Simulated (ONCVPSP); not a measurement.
**An ONCV potential for cobalt, from input to tests**

Task: generate the file, and judge it by its errors in other configurations, its logarithmic derivatives, its ghosts and its cutoff.

Method: ONCVPSP 4.0.1.1 (patched build), PBEsol, scalar-relativistic.

## Step 1: The atom and the settings

Typed settings, in words:

| Property | Result |
| --- | --- |
| element | cobalt (Co, Z = 27) |
| type | optimised norm-conserving Vanderbilt (ONCV) |
| frozen core | [Ne] |
| valence charge | 17 |
| reference configuration | 3s2 3p6 3d7 4s2 |
| partial waves | 3s+4s: rc 1.50 bohr, ncon 4, nbas 7, qcut 7.8 1/bohr, 2 projectors; 3p: rc 0.70 bohr, ncon 4, nbas 7, qcut 9.4 1/bohr, 3 projectors, debl 1 Ha; 3d: rc 1.50 bohr, ncon 4, nbas 8, qcut 11 1/bohr, 2 projectors, debl 0.9 Ha |
| local potential | polynomial inside 0.70 bohr (lpopt 5, dvloc0 -1 Ha) |
| core correction | Teter function, fcfact 5.5, rcfact 1.65 |

## Step 2: Generating the potential

File Co.dat:

```
# ATOM AND REFERENCE CONFIGURATION
# atsym  z   nc   nv     iexc    psfile
  Co 27.00    3    4  -116133      upf
#
#   n    l    f
    1    0    2.00
    2    0    2.00
    2    1    6.00
    3    0    2.00
    3    1    6.00
    3    2    7.00
    4    0    2.00
#
# PSEUDOPOTENTIAL AND OPTIMIZATION
# lmax
    2
#
#   l,   rc,      ep,       ncon, nbas, qcut
    0    1.50    0.00    4    7    7.80
    1    0.70    0.00    4    7    9.40
    2    1.50    0.00    4    8   11.00
#
# LOCAL POTENTIAL
# lloc, lpopt,  rc(5),   dvloc0
    4    5    0.70   -1.00
#
# VANDERBILT-KLEINMAN-BYLANDER PROJECTORs
# l, nproj, debl
    0    2    1.40
    1    3    1.00
    2    2    0.90
#
# MODEL CORE CHARGE
# icmod, fcfact, rcfact
    3    5.50    1.65
#
# LOG DERIVATIVE ANALYSIS
# epsh1, epsh2, depsh
   -5.00    5.00    0.04
#
# OUTPUT GRID
# rlmax, drl
    6.00    0.01
#
# TEST CONFIGURATIONS
# ncnf
    4
# nvcnf
#   n    l    f
    4
    3    0    2.00
    3    1    6.00
    3    2    7.00
    4    0    1.00
#
    4
    3    0    2.00
    3    1    6.00
    3    2    7.00
    4    0    0.00
#
    4
    3    0    2.00
    3    1    6.00
    3    2    6.00
    4    0    0.00
#
    4
    3    0    2.00
    3    1    6.00
    3    2    8.00
    4    0    0.00
#
```

Launch:

```bash
oncvpsp.x < Co.dat > Co.out
```

Output in Co.out (without the consistency checks and plot data):

```text
ONCVPSP  (Optimized Norm-Conservinng Vanderbilt PSeudopotential)
scalar-relativistic version 4.0.1.1, modified

#   n    l    f        energy (Ha)
    1    0    2.00    -2.7876397E+02
    2    0    2.00    -3.3003638E+01
    2    1    6.00    -2.8276911E+01
    3    0    2.00    -3.7534896E+00
    3    1    6.00    -2.4074667E+00
    3    2    7.00    -3.0244096E-01
    4    0    2.00    -2.0173199E-01

Reference configufation results
  iterations    31
  all-electron total energy (Ha)   -1.39190198D+03

Begin loop to  construct optimized pseudo wave functions
and semi-local pseudopoentials for all angular momenta

Calculating optimized projector #   1

 for l=   0

    Fraction of norm inside rc  0.979968
    Optimizing pswf for qcut=   7.79 a_B^-1,  ecut=  30.33 Ha
    Residual kinetic energy error=  1.34D-06 Ha

    Energy error per electron        Cutoff
         Ha          eV             Ha
         0.01000     0.27211       10.62
         0.00100     0.02721       13.56
         0.00010     0.00272       16.68
         0.00001     0.00027       25.54

Calculating optimized projector #   2

 for l=   0

    Fraction of norm inside rc  0.071021
    Optimizing pswf for qcut=   7.79 a_B^-1,  ecut=  30.33 Ha
    Residual kinetic energy error=  8.41D-06 Ha

    Energy error per electron        Cutoff
         Ha          eV             Ha
         0.01000     0.27211        7.59
         0.00100     0.02721       11.00
         0.00010     0.00272       22.94
         0.00001     0.00027       30.14

WARNING wellstate: negative energy specified for n= 4 l=  1
WARNING scattering state with energy  0.25000000
WARNING will be used for the first projector

   Wellstate for l =  1  n =  4
     eigenvalue =   0.2500
     asymptotic potential =   0.7500
     half-point radius =  3.3486

   Wellstate for l =  1  n =  5
     eigenvalue =   1.2500
     asymptotic potential =   1.7500
     half-point radius =  3.7867

Calculating optimized projector #   1

 for l=   1

    Fraction of norm inside rc  0.397840
    Optimizing pswf for qcut=   9.39 a_B^-1,  ecut=  44.10 Ha
    Residual kinetic energy error=  6.01D-03 Ha

    Energy error per electron        Cutoff
         Ha          eV             Ha
         0.01000     0.27211       29.10
         0.00100     0.02721      136.17
         0.00010     0.00272      271.88
         0.00001     0.00027      312.44

Calculating optimized projector #   2

 for l=   1

    Fraction of norm inside rc  0.033151
    Optimizing pswf for qcut=   9.39 a_B^-1,  ecut=  44.10 Ha
    Residual kinetic energy error=  7.65D-04 Ha

    Energy error per electron        Cutoff
         Ha          eV             Ha
         0.01000     0.27211       21.17
         0.00100     0.02721       31.73
         0.00010     0.00272      324.15
         0.00001     0.00027      414.10

Calculating optimized projector #   3

 for l=   1

    Fraction of norm inside rc  0.026634
    Optimizing pswf for qcut=   9.39 a_B^-1,  ecut=  44.10 Ha
    Residual kinetic energy error=  6.92D-04 Ha

    Energy error per electron        Cutoff
         Ha          eV             Ha
         0.01000     0.27211       21.20
         0.00100     0.02721       31.51
         0.00010     0.00272      319.22
         0.00001     0.00027      410.22

   Wellstate for l =  2  n =  4
     eigenvalue =   0.5976
     asymptotic potential =   1.0976
     half-point radius =  3.9377

Calculating optimized projector #   1

 for l=   2

    Fraction of norm inside rc  0.808974
    Optimizing pswf for qcut=  10.99 a_B^-1,  ecut=  60.36 Ha
    Residual kinetic energy error=  1.16D-06 Ha

    Energy error per electron        Cutoff
         Ha          eV             Ha
         0.01000     0.27211       38.84
         0.00100     0.02721       46.07
         0.00010     0.00272       51.44
         0.00001     0.00027       56.25

Calculating optimized projector #   2

 for l=   2

    Fraction of norm inside rc  0.091407
    Optimizing pswf for qcut=  10.99 a_B^-1,  ecut=  60.36 Ha
    Residual kinetic energy error=  1.04D-06 Ha

    Energy error per electron        Cutoff
         Ha          eV             Ha
         0.01000     0.27211       34.99
         0.00100     0.02721       43.81
         0.00010     0.00272       50.42
         0.00001     0.00027       55.90

Construct Vanderbilt / Kleinmman-Bylander projectors

B matrix Hermiticity error, ll=   0
   1   2    3.5187E-04

  Orthonormal projector coefficients  1.7957E+01  2.1057E+00

B matrix Hermiticity error, ll=   1
   1   2    3.1244E-04
   1   3   -4.0065E-04
   2   3    3.5059E-05

  Orthonormal projector coefficients -3.4856E+02  2.4533E+01  7.7430E+00

B matrix Hermiticity error, ll=   2
   1   2    8.7648E-05

  Orthonormal projector coefficients -4.8492E+00 -4.2697E+00

Model core correction analysis
  based on d2Exc/dn_idn_j

d2excae - all-electron derivatives

   -4.242668D-02   -3.948250D-02   -2.878122D-02   -1.931440D-03
   -3.948271D-02   -3.791519D-02   -2.842572D-02   -2.343743D-03
   -2.878163D-02   -2.842596D-02   -2.612474D-02   -7.052693D-03
   -1.931393D-03   -2.343608D-03   -7.050975D-03   -3.229030D-02

d2excps - pseudofunction derivatives with no core correction

   -5.519135D-02   -4.191092D-02   -2.885756D-02   -2.939753D-03
   -4.191192D-02   -4.011351D-02   -3.068785D-02   -2.504479D-03
   -2.885755D-02   -3.068805D-02   -2.772493D-02   -6.888883D-03
   -2.940694D-03   -2.504355D-03   -6.887161D-03   -3.235161D-02

rms 2nd derivative error    3.486748E-03

rmatch, rhocmatch    0.3991   46.2362

Teter function model core charge with specified parameters

d2excps - pseudofunction derivatives with core correction

   -3.568078D-02   -3.341693D-02   -2.545722D-02   -1.753253D-03
   -3.341684D-02   -3.450926D-02   -2.813179D-02   -2.024609D-03
   -2.545720D-02   -2.813186D-02   -2.653335D-02   -6.699432D-03
   -1.753178D-03   -2.024458D-03   -6.697707D-03   -3.227900D-02

rms 2nd derivative error    3.098902E-03

Pseudoatom total energy -143.799517

Diagnostic tests using Vanderbilt-Kleinman-Bylander pseudopotentials
  1 or more projectors used as specified by nproj input data

   l    rcore       rmatch      e in        delta e   norm test  slope test

   0   1.5058780   1.5515998  -3.7534896   0.0000042   1.0002037   1.0001776
   0   1.5058780   1.5515998  -0.2017320   0.0000025   1.0000258   1.0000196

   1   0.7002422   0.7215031  -2.4074667  -0.0000416   1.0001890   1.0004299
   1   0.7002422   0.7215031   0.2500000   0.0001154   1.0005436   1.0005436
   1   0.7002422   0.7215031   1.2500000   0.0001242   1.0005908   1.0005908

   2   1.5058780   1.5515998  -0.3024410  -0.0000029   1.0001105   1.0001195
   2   1.5058780   1.5515998   0.5975590   0.0000020   1.0002231   1.0002231

 Testing for bound ghosts
   n   l    E NL Schr. Eq   E Basis Diag.   E Cutoff

   1   0       -3.753485       -3.753478     84.19
   2   0       -0.201730       -0.133057     84.19

       1                      -23.473016    614.17  WARNING - GHOST(-)
   2   1       -2.407508       -2.376521    614.17

   3   2       -0.302444       -0.300533    152.05

 Testing for highly-localized positive-energy ghosts
       l    <radius>/rc     E Basis Diag.   E Cutoff

Test configuration 0

   n   l     f        eae           eps        diff
   1   0  2.0000 -278.76397181
   2   0  2.0000  -33.00363803
   2   1  6.0000  -28.27691133
   3   0  2.0000   -3.75348965   -3.75348544    4.21D-06
   3   1  6.0000   -2.40746673   -2.40750834   -4.16D-05
   3   2  7.0000   -0.30244096   -0.30244382   -2.86D-06
   4   0  2.0000   -0.20173199   -0.20172950    2.49D-06

    Total energies and differences
      AE_ref= -1.39190198D+03  AE_tst= -1.39190198D+03  dif=  0.00D+00
      PS_ref= -1.43799517D+02  PS_tst= -1.43799517D+02  dif=  3.67D-12
      PSP excitation error= -3.67D-12

Test configuration 1

   n   l     f        eae           eps        diff
   1   0  2.0000 -279.09026526
   2   0  2.0000  -33.32272460
   2   1  6.0000  -28.59660549
   3   0  2.0000   -4.07783580   -4.07852242   -6.87D-04
   3   1  6.0000   -2.73232393   -2.73254186   -2.18D-04
   3   2  7.0000   -0.62431928   -0.62475049   -4.31D-04
   4   0  1.0000   -0.46887389   -0.46877869    9.52D-05

    Total energies and differences
      AE_ref= -1.39190198D+03  AE_tst= -1.39156955D+03  dif=  3.32D-01
      PS_ref= -1.43799517D+02  PS_tst= -1.43467096D+02  dif=  3.32D-01
      PSP excitation error=  1.04D-05

Test configuration 2

   n   l     f        eae           eps        diff
   1   0  2.0000 -279.46978424
   2   0  2.0000  -33.69111342
   2   1  6.0000  -28.96592460
   3   0  2.0000   -4.45274465   -4.45487956   -2.13D-03
   3   1  6.0000   -3.10755214   -3.10827213   -7.20D-04
   3   2  7.0000   -0.99352301   -0.99471546   -1.19D-03

    Total energies and differences
      AE_ref= -1.39190198D+03  AE_tst= -1.39095592D+03  dif=  9.46D-01
      PS_ref= -1.43799517D+02  PS_tst= -1.42853574D+02  dif=  9.46D-01
      PSP excitation error=  1.17D-04

Test configuration 3

   n   l     f        eae           eps        diff
   1   0  2.0000 -280.20169538
   2   0  2.0000  -34.44499710
   2   1  6.0000  -29.71778738
   3   0  2.0000   -5.16071009   -5.16324934   -2.54D-03
   3   1  6.0000   -3.80682645   -3.80681489    1.16D-05
   3   2  6.0000   -1.65852407   -1.65513070    3.39D-03

    Total energies and differences
      AE_ref= -1.39190198D+03  AE_tst= -1.38963893D+03  dif=  2.26D+00
      PS_ref= -1.43799517D+02  PS_tst= -1.41536995D+02  dif=  2.26D+00
      PSP excitation error=  5.34D-04

Test configuration 4

   n   l     f        eae           eps        diff
   1   0  2.0000 -278.88378309
   2   0  2.0000  -33.09192581
   2   1  6.0000  -28.36817564
   3   0  2.0000   -3.86991261   -3.87058682   -6.74D-04
   3   1  6.0000   -2.53017866   -2.52932014    8.59D-04
   3   2  8.0000   -0.44916231   -0.44985957   -6.97D-04

    Total energies and differences
      AE_ref= -1.39190198D+03  AE_tst= -1.39166594D+03  dif=  2.36D-01
      PS_ref= -1.43799517D+02  PS_tst= -1.43564775D+02  dif=  2.35D-01
      PSP excitation error=  1.30D-03
```

It took 6.8 s on 1 thread of Neoverse-N1, shared host.

The projector energies used in the p channel were -2.407, 0.250, 1.250 Ha; the program set a typed value aside.

Partial waves on a coarse radial grid (AE all-electron, PS pseudo):

```tsv
r (bohr)	3s AE	3s PS	3p AE	3p PS
0.075	-0.0215	0.2187	-0.4528	0.0363
0.150	-0.6366	0.4283	-0.6146	0.1427
0.225	-0.5514	0.6206	-0.3412	0.3071
0.300	-0.0933	0.7882	0.0961	0.5018
0.375	0.4176	0.9256	0.5147	0.7013
0.450	0.8292	1.0289	0.8376	0.8934
0.525	1.0976	1.0963	1.0480	1.0564
0.600	1.2349	1.1285	1.1593	1.1594
0.675	1.2692	1.1273	1.1926	1.1924
0.750	1.2329	1.0970	1.1711	1.1709
0.825	1.1528	1.0424	1.1138	1.1136
0.900	1.0489	0.9694	1.0352	1.0350
0.975	0.9355	0.8840	0.9460	0.9459
1.050	0.8218	0.7919	0.8535	0.8534
1.125	0.7135	0.6983	0.7624	0.7623
1.200	0.6138	0.6072	0.6758	0.6757
1.275	0.5240	0.5218	0.5953	0.5952
1.350	0.4447	0.4442	0.5217	0.5216
1.425	0.3755	0.3754	0.4554	0.4553
1.500	0.3158	0.3158	0.3961	0.3960
1.575	0.2647	0.2647	0.3436	0.3436
1.650	0.2212	0.2212	0.2974	0.2973
1.725	0.1844	0.1844	0.2568	0.2568
1.800	0.1534	0.1534	0.2215	0.2214
1.875	0.1274	0.1273	0.1907	0.1907
1.950	0.1056	0.1056	0.1640	0.1640
```

Densities times 4π (e/bohr³); a dash where the program caps the true core:

```tsv
r (bohr)	pseudo valence	true core	model core
0.075	19.59	–	244
0.225	29.33	–	175.1
0.375	42.86	67.91	88.04
0.525	49.57	5.983	29.35
0.675	40.96	0.4907	5.715
0.825	25.7	0.03963	0.4563
0.975	13.82	0.003209	0.0005708
1.125	7.093	0.0002643	0.004901
1.275	3.781	2.225e-05	0.0001845
1.425	2.166	1.869e-06	0.0002365
1.575	1.333	1.75e-07	4.222e-05
1.725	0.8764	0	1.821e-05
1.875	0.6115	0	1.061e-05
```

## Step 3: The configuration tests of the same run

Energies count from the reference configuration 3s2 3p6 3d7 4s2; the error is all-electron less pseudo.

```csv
valence configuration,charge,ΔE all-electron (eV),error AE − PS (meV)
3s2 3p6 3d7 4s1,+1,9.046,+0.3
3s2 3p6 3d7 4s0,+2,25.744,+3.2
3s2 3p6 3d6 4s0,+3,61.581,+15
3s2 3p6 3d8 4s0,+1,6.423,+35
```

## Step 4: Does it scatter like the atom?

Taken from the files of the generation run. The phase is arctan(r·R′/R) of the radial function R, unwrapped, with energies in Ha. A pole is an energy at which the radial function vanishes at the test radius. The pseudo phase is shifted by a multiple of π to meet the all-electron one at the reference energy. Levels narrower than the energy grid can be missing from the poles. The last column is the largest difference on the grid between −0.5 and +0.5 Ha.

```tsv
channel	radius (bohr)	reference (Ha)	poles AE	poles PS	window around the reference with phases within 0.05 rad (Ha)	largest difference near zero (rad)
s	1.52	-0.20	-3.53	-3.53	the whole range	0.000
p	0.71	-2.41	none	none	the whole range	0.000
d	1.52	-0.30	0.24	0.24	the whole range	0.000
```

Phases (rad) along the scan:

```tsv
E (Ha)	s AE	s PS	p AE	p PS
-4.96	1.154	1.154	-0.242	-0.242
-4.48	0.963	0.963	-0.381	-0.381
-4.00	-0.525	-0.525	-0.511	-0.511
-3.52	-1.577	-1.577	-0.631	-0.631
-3.04	-1.744	-1.744	-0.738	-0.738
-2.56	-1.831	-1.831	-0.832	-0.832
-2.08	-1.904	-1.904	-0.914	-0.914
-1.60	-1.985	-1.985	-0.986	-0.986
-1.12	-2.091	-2.091	-1.048	-1.048
-0.64	-2.249	-2.249	-1.103	-1.103
-0.16	-2.511	-2.511	-1.151	-1.151
0.32	-2.951	-2.951	-1.193	-1.193
0.80	-3.513	-3.514	-1.231	-1.231
1.28	-3.945	-3.947	-1.264	-1.264
1.76	-4.200	-4.203	-1.294	-1.294
2.24	-4.352	-4.355	-1.322	-1.322
2.72	-4.449	-4.453	-1.347	-1.347
3.20	-4.518	-4.522	-1.369	-1.369
3.68	-4.568	-4.574	-1.390	-1.390
4.16	-4.608	-4.616	-1.409	-1.409
4.64	-4.641	-4.651	-1.427	-1.427
```

## Step 5: Plane-wave cutoff and ghosts

From the same output: the cutoffs (Ha) at which the residual kinetic energy of the hardest occupied pseudo-wave falls to 1 and 0.1 mHa per electron are 136 Ha and 272 Ha.

The program's own ghost test: GHOST(-) flagged for p at -638.7 eV; no localised positive-energy state flagged.

Cutoff (Ha) at which the first wave of each channel reaches a given error (Ha per electron):

```tsv
error	s	p	d
1.0e-02	10.6	29.1	38.8
3.2e-03	12.2	59.9	42.6
1.0e-03	13.6	136.2	46.1
3.2e-04	14.9	240.6	49.1
1.0e-04	16.7	271.9	51.4
3.2e-05	21.9	294.6	53.9
1.0e-05	25.5	312.4	56.2
```

## Step 6: Results

| quantity | value |
| --- | --- |
| cutoffs for 1 and 0.1 mHa per electron, occupied waves | 136 Ha and 272 Ha |
| bound ghosts | p at -638.73 eV |
| GHOST(+) flags | none at low energy |
| largest test error (AE − PS) | +35 meV, for 3s2 3p6 3d8 4s0 |
| largest phase difference near zero energy, channels read | 0.000 rad |
| rms error of d²Exc/dn², without and with the model core | 3.49 and 3.10 mHa |
| projector energies reset by the program | p: -2.407, 0.250, 1.250 Ha |

What this shows: A bound ghost (p) makes it unfit for use: electrons can fall into a state that the atom doesn't have. By total energies transferability is fair: the largest error is 35 meV on 6.4 eV, for 3s2 3p6 3d8 4s0. It counts as very hard, with 136 Ha needed at the looser tolerance. At the looser tolerance the 3p wave is the slowest; 3d needs 46 Ha. Near zero energy the phases of the channels with partial waves agree within 0.001 rad. These are tests on the free atom; a crystal test is still owed.
